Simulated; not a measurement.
# DySi2Ru2: forces, levels, charges and fields

The system is DySi2Ru2, a distorted cell. Wanted, at the geometry given: the forces and stress that the distortion brings, and the levels of the distorted cell.

Method: DFT, PBE, no spin polarisation, plane waves, PAW.

### Step 1. The system as given

Cell: a = 4.113 Å, b = 4.079 Å, c = 5.694 Å, α = 68.02°, β = 65.35°, γ = 87.59°. Nearest neighbours (Å): Dy1: 6 Ru at 2.85 to 3.27, 6 Si at 2.92 to 3.25; Ru2: 4 Si at 2.05 to 2.71; Ru3: 4 Si at 2.17 to 2.39; Si4: 4 Ru at 2.26 to 2.71, 4 Dy at 2.92 to 3.25; Si5: 4 Ru at 2.05 to 2.39.

The coordinates stand in the input below.

Its first density is an earlier solution for the same cell, read from a checkpoint. A search with spin found a lower state; this run holds spin off, which is a constraint.

### Step 2. Self-consistent run

The input, input.yaml:

```yaml
crystal:
  lattice:
    - [0.086011, 4.110895, -0.101263]
    - [4.077996, 0.086011, -0.001321]
    - [2.083506, 2.213664, -4.815148]
  atoms:
    - { symbol: Dy, position: [0.024667, 0.939394, 0.001638] }
    - { symbol: Ru, position: [0.73451, 0.191244, 0.556819] }
    - { symbol: Ru, position: [0.317796, 0.738098, 0.467447] }
    - { symbol: Si, position: [0.343892, 0.334854, 0.254402] }
    - { symbol: Si, position: [0.673001, 0.616254, 0.675236] }
kpoints:
  mp_grid: { grid: [5, 5, 4], shift: [0.0, 0.0, 0.0] }
magnetization:
  spin_polarized: false
scf:
  occupations: { method: tetrahedron }
  lower_state_search: "off"
  max_iter: 200
hamiltonian:
  pseudopotentials: { kind: paw }
  xc: pbe
basis:
  ecutwfc: 420
  fft_grid_basis: typed
output:
  forces: true
  stress: true
  eigenvalues: true
  bader: true
  populations: true
  elf: true
  write_potential: true
  volumetric_format: npy
  dos:
    e_range: [-12, 8]
    de: 0.05
    projected: { site_lists: { Dy: [Dy], Ru: [Ru], Si: [Si] } }
checkpoint:
  read: saved_state
```

The program printed:

```text
Warning: output.forces, output.stress, relax.cell or npt_langevin: where a Kohn–Sham band that disperses or a degenerate level is filled in part under the method tetrahedron, the forces or the stress that this run publishes need not agree with its energy (scf.occupations.method in the input reference, under Limitations); prefer a smearing scheme for the forces or the stress
Warning: checkpoint.read: basis.xc_grid differs: saved 1, current 2 (points along each axis for each point of the dense box; where the key is left out runs that use forces, runs that use the stress, dielectric runs by a finite field, finite-displacement phonons, runs of phonons.displacement_patterns under a GGA or a meta-GGA, phonons by method: dfpt, dielectric runs by the response, runs on support functions, runs on PAW files under a meta-GGA or a hybrid on one, runs at kind: all_electron or under a hybrid on a GGA, runs under a text's formulas of a gradient, and runs on PAW files that evaluate rPW86 or Becke's exchange or LYP's correlation can take a finer level, which can go by the root key accuracy; a number is taken as typed: the saved number, typed, holds this deck to the state's level, where the deck is accepted there); the SCF iterates at this deck's level from the saved density; a trajectory continued from that state goes on on another energy surface; basis.xc_grid: 1, typed and accepted, keeps it on the saved one
Warning: RAYON_NUM_THREADS=1 ignored (pool sized by the plan → 1); use --threads N
Dy: projections on atomic orbitals take those of the free atom [Kr 4d10] 4f10 5s2 5p6 5d0 6s2, of charge +0.00 (hamiltonian.pseudopotentials.projection_atoms); the dataset's partial waves leave at most 3.1e-4 of an orbital's norm unspanned inside its sphere
band count auto-derived: 37 (N_el = 60.0; filled up to band 30; 36 by the electrons, moments and atoms)
Engine: dft, aarch64-unknown-linux-gnu
Pseudopotentials: kind: paw
Pseudopotential: Dy, paw, valence charge 20, recommended cutoff 420 eV (normal), Dy.paw
Pseudopotential: Ru, paw, valence charge 16, recommended cutoff 420 eV (normal), Ru.paw
Pseudopotential: Si, paw, valence charge 4, recommended cutoff 420 eV (normal), Si.paw
Functional definition: PBE
  parameter kappa = 0.804
  parameter beta = 0.06672455060314922
  exchange = pbe_x(kappa = kappa, mu = beta*pi^2/3)
  correlation = pbe_c(beta = beta)
Crystal: 5 atoms, lattice volume = 79.779 Å³
Basis set: ecut = 420 eV, 1557 PW (Γ), exchange–correlation on 60×60×80 points (8 copies of the dense FFT grid, shifted against one another)
Bands: 37, of which v1, the nominal top of the filled ones, is band 30 counted from 1 (29 counted from 0)
Symmetry: 1 space group operations
Space group: P1 (ITA 1), of the structure as read, at distance tolerance 4.3e-5 Å
k-points: 51 of 100 (time reversal used)
Non-local potential: Dy, projectors of the file, l = 0: 3, l = 1: 2, l = 2: 2, l = 3: 3
Non-local potential: Ru, projectors of the file, l = 0: 3, l = 1: 2, l = 2: 2, l = 3: 1
Non-local potential: Si, projectors of the file, l = 0: 2, l = 1: 2, l = 2: 2
PAW form: soft (Blöchl's): semilocal exchange-correlation on the pseudo side does not see the compensation charge
PAW one-centre angular grid: Dy, 590 points (default); XC on 64 Gauss nodes
PAW one-centre angular grid: Ru, 590 points (default); XC on 64 Gauss nodes
PAW one-centre angular grid: Si, 110 points (default); XC on 64 Gauss nodes
Initial density: read from a saved state, or passed on in memory by an earlier SCF of this step, an earlier step, the calling program or the single point that the run made first
Initial wavefunctions: pseudopotential atomic-orbital guess
Functional: x = pbe(κ = 0.804, μ = 0.2195149727645171), c = pbe(β = 0.06672455060314922)
iter 1 solved again at ethr=4.10e-5 eV; its pass at ethr=3.10e-3 eV (dr2=2.46e-2 eV) is discarded
SCF iter   1: F=—  HF=-23632.201430 eV  |F-HF|=—  |Δ(HF+E_count)|=         —  Δρ=9.60e-3  dr2=1.35e-2  ethr=4.10e-5  ⟨swp⟩=2.4  Hψ=11800  notcnv=0
preconditioner: auto → Kerker (q_TF=auto, 2.602 Å⁻¹)  [metal: no gap  n_scr=28 (ndim 8)  ℏωp=26.9 eV  f_vac=0.000]
SCF iter   2: F=—  HF=-23632.271769 eV  |F-HF|=—  |Δ(HF+E_count)|=   7.03e-2  Δρ=4.11e-2  dr2=1.01e0  ethr=2.25e-5  ⟨swp⟩=3.0  Hψ=3955  notcnv=0  recentre
SCF iter   3: F=—  HF=-23632.210890 eV  |F-HF|=—  |Δ(HF+E_count)|=   6.09e-2  Δρ=9.53e-3  dr2=1.65e-2  ethr=2.25e-5  ⟨swp⟩=3.0  Hψ=3948  notcnv=0  defer=13
SCF iter   4: F=—  HF=-23632.214025 eV  |F-HF|=—  |Δ(HF+E_count)|=   3.14e-3  Δρ=8.60e-3  dr2=1.06e-2  ethr=2.25e-5  ⟨swp⟩=1.1  Hψ=2191  notcnv=0  defer=13
SCF iter   5: F=—  HF=-23632.219517 eV  |F-HF|=—  |Δ(HF+E_count)|=   5.49e-3  Δρ=7.36e-3  dr2=2.96e-3  ethr=1.77e-5  ⟨swp⟩=1.9  Hψ=1906  notcnv=0  defer=13
SCF iter   6: F=—  HF=-23632.234975 eV  |F-HF|=—  |Δ(HF+E_count)|=   1.55e-2  Δρ=5.61e-3  dr2=1.90e-3  ethr=4.94e-6  ⟨swp⟩=2.0  Hψ=2073  notcnv=0  defer=13
SCF iter   7: F=—  HF=-23632.255333 eV  |F-HF|=—  |Δ(HF+E_count)|=   2.04e-2  Δρ=9.52e-4  dr2=4.40e-4  ethr=3.16e-6  ⟨swp⟩=2.4  Hψ=3241  notcnv=0  defer=26
SCF iter   8: F=—  HF=-23632.255522 eV  |F-HF|=—  |Δ(HF+E_count)|=   1.90e-4  Δρ=3.66e-4  dr2=7.57e-5  ethr=7.33e-7  ⟨swp⟩=2.0  Hψ=2324  notcnv=0  defer=64
SCF iter   9: F=—  HF=-23632.255540 eV  |F-HF|=—  |Δ(HF+E_count)|=   1.80e-5  Δρ=4.91e-4  dr2=8.49e-5  ethr=1.26e-7  ⟨swp⟩=1.8  Hψ=2320  notcnv=0  defer=64
[... 157 lines left out ...]
SCF iter 167: F=—  HF=-23632.255986 eV  |F-HF|=—  |Δ(HF+E_count)|=   2.47e-6  Δρ=4.99e-5  dr2=5.86e-7  ethr=5.40e-10  ⟨swp⟩=2.8  Hψ=2451  notcnv=0  defer=66
SCF iter 168: F=—  HF=-23632.255984 eV  |F-HF|=—  |Δ(HF+E_count)|=   2.68e-6  Δρ=1.91e-5  dr2=1.32e-7  ethr=5.40e-10  ⟨swp⟩=2.7  Hψ=2428  notcnv=0  defer=66
SCF iter 169: F=—  HF=-23632.255983 eV  |F-HF|=—  |Δ(HF+E_count)|=   5.33e-7  Δρ=2.39e-5  dr2=3.96e-7  ethr=2.20e-10  ⟨swp⟩=3.0  Hψ=2483  notcnv=0  defer=66
SCF iter 170: F=—  HF=-23632.255984 eV  |F-HF|=—  |Δ(HF+E_count)|=   8.75e-7  Δρ=1.59e-5  dr2=7.81e-8  ethr=1.67e-10  ⟨swp⟩=9.9  Hψ=14288  notcnv=0
SCF iter 171: F=—  HF=-23632.255981 eV  |F-HF|=—  |Δ(HF+E_count)|=   3.17e-6  Δρ=2.40e-5  dr2=1.20e-7  ethr=1.30e-10  ⟨swp⟩=8.5  Hψ=12662  notcnv=0
SCF iter 172: F=—  HF=-23632.255982 eV  |F-HF|=—  |Δ(HF+E_count)|=   1.54e-6  Δρ=1.98e-5  dr2=8.96e-8  ethr=1.30e-10  ⟨swp⟩=7.0  Hψ=12266  notcnv=0
SCF iter 173: F=—  HF=-23632.255981 eV  |F-HF|=—  |Δ(HF+E_count)|=   1.28e-6  Δρ=2.08e-5  dr2=1.05e-7  ethr=1.30e-10  ⟨swp⟩=8.6  Hψ=12695  notcnv=0
SCF iter 174: F=—  HF=-23632.255977 eV  |F-HF|=—  |Δ(HF+E_count)|=   3.73e-6  Δρ=1.12e-5  dr2=4.45e-8  ethr=1.30e-10  ⟨swp⟩=7.9  Hψ=13692  notcnv=0
SCF iter 175: F=—  HF=-23632.255977 eV  |F-HF|=—  |Δ(HF+E_count)|=   2.41e-7  Δρ=9.78e-6  dr2=3.11e-8  ethr=7.41e-11  ⟨swp⟩=8.9  Hψ=12985  notcnv=0
SCF iter 176: F=-23632.255977 eV  HF=-23632.255977 eV  |F-HF|=1.64e-8  |Δ(HF+E_count)|=   2.93e-7  Δρ=7.45e-6  dr2=2.40e-8  ethr=5.19e-11  ⟨swp⟩=8.4  Hψ=12673  notcnv=0
SCF 1 converged in 176 iterations: F = -23632.255977 eV  dr2 = 2.40e-8
SCF converged after 176 iterations
Stability not checked: this state was not tested for a lower state beside it, because cold or Methfessel-Paxton smearing, or corrected tetrahedra, fill the levels in a way that the test cannot read (fill_not_monotonic; see scf.lower_state_search)
Free energy (F): -23632.255977 eV
Harris-Foulkes:  -23632.255977 eV  (|F-HF|=1.64e-8)
Internal energy: -23632.251750 eV  (E = F + TS)
E sigma→0 (E₀):  -23632.255977 eV
Entropy (-TS):   -0.004227 eV (-0.845 meV/atom)
Fermi energy:    16.268849 eV
--- Per-component energies (eV) ---
  E_band       = -135.950842
  E_kinetic    = 1501.677048
  E_local      = -7024.893910  (includes V_loc(G=0)·N_el)
  E_nonlocal   = 1529.291085
  E_hartree    = 2723.094734
  E_xc         = -682.906475
  E_vxc        = -793.440126  (∫ρ·V_xc dr)
  E_paw        = -14863.756393  (= ΣΔE_a)
  E_vpaw       = -794.773088  (= ΣTr[D̂ρ^β])
  E_aug_tail   = -0.000342  (compensation charges beyond the density's cutoff)
  E_ewald      = -6814.757496
  E_smearing   = -0.004227  (= −TS)
  E_closure    = 0.000000  (closes the sum)
  Σ components = -23632.255977   (vs F -23632.255977, Δ=0.00e0)
--- Forces (eV/Å), atoms counted from 1 ---
  atom   1  Dy     0.47578554    -0.36746375     0.25777296
  atom   2  Ru    -2.52467916     0.35392101     4.02545485
  atom   3  Ru    -0.71876669    -3.15458027    -0.36815243
  atom   4  Si     0.45470489     1.44332015     0.63595960
  atom   5  Si     2.31296132     1.72480591    -4.55103418
  max |Σ_I F_I| component: 5.90e-6 eV/Å
--- Stress (GPa, compression-positive) ---
       38.429997      -4.480355      -0.591851
       -4.480196      12.172773       0.004006
       -0.591829       0.003919      13.262840
  P = ⅓ Tr σ = 21.2885 GPa (212.885 kbar)
--- Band table (eV; the first three rows and the last of 51) ---
  k-point 0: bands = ["-55.9985", "-55.9502", "-28.4281", "-26.4550", "-26.2545", "-26.0931", "-26.0175", "-25.9024", "-25.8139", "-4.7162", "-4.6735", "-4.6446", "5.6545", "8.2861", "10.7634", "11.6287", "12.4103", "12.4456", "13.5508", "14.2028", "14.4974", "15.2127", "15.2792", "15.6036", "15.8137", "16.0080", "16.0699", "16.1251", "16.1952", "16.2577", "16.3266", "16.4389", "16.5413", "16.9725", "17.0185", "19.9122", "20.3859"]
  k-point 1: bands = ["-55.9985", "-55.9502", "-28.4305", "-26.4551", "-26.2550", "-26.0929", "-26.0156", "-25.9006", "-25.8137", "-4.7344", "-4.6713", "-4.6430", "6.0273", "7.8757", "10.8437", "11.6498", "12.2836", "12.4407", "13.2459", "13.9227", "14.2426", "14.5278", "15.3099", "15.7735", "15.8901", "16.0505", "16.0816", "16.1410", "16.1929", "16.2745", "16.4616", "16.5636", "16.8990", "17.0968", "18.3730", "20.1911", "20.7210"]
  k-point 2: bands = ["-55.9985", "-55.9502", "-28.4328", "-26.4551", "-26.2555", "-26.0928", "-26.0138", "-25.8987", "-25.8136", "-4.7530", "-4.6691", "-4.6408", "6.6061", "7.3693", "10.6026", "11.6805", "12.1796", "12.4594", "13.2765", "13.5534", "13.9776", "14.0977", "15.3894", "15.8381", "15.9426", "16.0414", "16.1324", "16.1794", "16.2624", "16.3059", "16.6413", "16.7998", "17.1201", "17.7444", "19.6397", "20.0910", "20.7037"]
  k-point 50: bands = ["-55.9823", "-55.9656", "-28.4275", "-26.4449", "-26.1927", "-26.1519", "-26.0391", "-25.8947", "-25.8271", "-4.7742", "-4.7038", "-4.6940", "7.4553", "8.0846", "11.4860", "11.5587", "12.0994", "12.6051", "13.1553", "13.4226", "13.8663", "14.2065", "14.3354", "14.7620", "14.9705", "15.9848", "16.0377", "16.1103", "16.1589", "16.2658", "16.2870", "16.3109", "16.8190", "17.5040", "18.3220", "19.6881", "20.0251"]
--- Löwdin populations: 5 sites ---
  site symbol       q [e]
     0     Dy     20.1825
     1     Ru     15.9885
     2     Ru     15.9621
     3     Si      3.8217
     4     Si      3.7405
  spilling = 0.005076 (of n_electrons = 60.000000)
--- Bader charges: 5 sites ---
  site symbol  charge [e]  shift [e]
     0     Dy      1.3647     0.0000
     1     Ru     -1.4505     0.0222
     2     Ru     -1.2724     0.0221
     3     Si      0.3014     0.0173
     4     Si      1.0568     0.0270
  estimated error of the sums over rays = 1.0e-3 e
```

Wall time 5 min (1 thread of an Arm CPU, shared host); peak memory 0.38 GiB.

### Step 3. How far from equilibrium

The largest forces, with each atom's nearest neighbour:

```
atom  force (eV/Å)  nearest  distance (Å)     direction
 Si5         5.389      Ru2          2.05  away from it
 Ru2         4.765      Si5          2.05  away from it
 Ru3         3.256      Si5          2.17  away from it
 Si4         1.641      Ru3          2.26        across
 Dy1         0.654      Ru2          2.85        across
```

Diagonalising the stress gives 11.42, 13.25, 39.19 GPa, so P = 21.29 GPa (positive in compression).

### Step 4. Density of states

States per cell by energy window, from dos.tsv and pdos.tsv (tetrahedra; eV from the Fermi level):

```csv
from,to,total,Dy d,Dy f,Ru d,Si s,Si p
-8.0,-7.0,1.35,0.13,0.01,0.36,0.65,0.10
-7.0,-6.0,0.00,0.00,0.00,0.00,0.00,0.00
-6.0,-5.0,2.03,0.12,0.01,0.93,0.05,0.72
-5.0,-4.0,3.65,0.18,0.02,2.13,0.05,1.02
-4.0,-3.0,4.81,0.31,0.04,3.03,0.06,1.11
-3.0,-2.0,4.20,0.25,0.07,2.85,0.05,0.75
-2.0,-1.0,5.30,0.35,0.22,3.93,0.07,0.50
-1.0,0.0,10.75,0.38,8.16,1.44,0.06,0.54
0.0,1.0,7.43,0.44,5.36,0.97,0.06,0.45
1.0,2.0,2.88,0.70,0.09,1.16,0.07,0.63
2.0,3.0,1.96,0.62,0.02,0.68,0.06,0.41
```

### Step 5. Atomic charges

Gathered by element (positive charge: electrons given up):

| element | atoms | Bader charge (e) | Bader volume (Å³) | Löwdin charge (e) |
| --- | --- | --- | --- | --- |
| Dy | 1 | +1.36 | 16.2 | -0.18 |
| Ru | 2 | -1.45 to -1.27 | 19.1 to 19.4 | +0.01 to +0.04 |
| Si | 2 | +0.30 to +1.06 | 10.5 to 14.7 | +0.18 to +0.26 |

Löwdin charges rest on a small set of atomic orbitals that misses 0.5 % of the electrons, so they need not add up to the cell's charge and can differ from Bader's even in sign.

### Step 6. Fields in real space

Maps in the plane spanned by b and c at height 0.318 along a (axes of the input's cell), one cell: b runs left to right (12 points from zero), c bottom to top (17 points), 68° apart. Inside the augmentation spheres the fields are the smooth ones.

Valence density. Ten steps from '0' (0.08 e/Å³) to '9' (10.10 e/Å³), finer at the low end (step k begins (100^(k/10) - 1)/99 of the way up):
```
320001111122
321001111123
322111111112
221111222111
111111222211
111112344421
111112478752
221112589984
322222489997
433233369997
443223346886
333102333454
233201332222
122222222111
011222221100
000122221111
110011111112
```

ELF. Ten even steps from '0' (0.06) to '9' (0.75):
```
310024541002
420024552002
221135665201
111135666421
111234444443
322232234323
332332378742
244432497784
356654496187
477567468688
487227845886
497233973343
598353796323
479644797433
147899996211
002689973000
100257751001
```

Atoms within 0.2 Å of the plane, in fractions of b and c: Ru at (0.74, 0.47), Si at (0.33, 0.25).

Scans along the contacts give these minima of the density:

| contact | length (Å) | minimum at (fraction) | density (e/Å³) | ELF |
| --- | --- | --- | --- | --- |
| Ru2–Si5 | 2.054 | no inner minimum | – | – |
| Dy1–Ru2 | 2.852 | 0.50 | 0.278 | 0.19 |
| Dy1–Si4 | 2.920 | 0.50 | 0.209 | 0.18 |

```
fraction  Ru2–Si5  Dy1–Ru2  Dy1–Si4
     0.2     7.97     5.71     5.48
     0.3     4.67     1.53     1.39
     0.4     2.02     0.44    0.354
     0.5     1.04    0.278    0.209
     0.6    0.781    0.437    0.268
     0.7     0.56     1.44    0.374
     0.8    0.284     5.35    0.331
```

(Smooth valence density in e/Å³ at fractions of each contact.)

### Step 7. Summary of results

| quantity | value |
| --- | --- |
| above the lowest state of the earlier search | about 830 meV/atom |
| largest force | 5.389 eV/Å on Si5 |
| pressure | 21.3 GPa |
| character | metal |
| density of states, mean within 0.25 eV of the Fermi level | 26 per eV per cell |
| Bader charges | Dy +1.36, Ru -1.45 to -1.27, Si +0.30 to +1.06 e |

What this shows: With spin held off this is not the lowest state, so what follows is not the ground state's. Forces reach 5.4 eV/Å, so the geometry is far from rest and the levels are not those of the relaxed cell. With forces up to 5.39 eV/Å (on Si5), a relaxation would move the atoms. The geometry is far from any minimum; its shortest contact is 2.05 Å. By Bader's partition Dy gives up most (+1.36 e) and Ru takes most (-1.36 e). At 21.3 GPa the cell is compressed and would expand, and unequal principal stresses would change its shape.

Keep in mind: empty levels are not fully converged; open f shell without moments; the k mesh is coarse if the cell is a metal; forces and stress under tetrahedra may miss the slope of the energy.
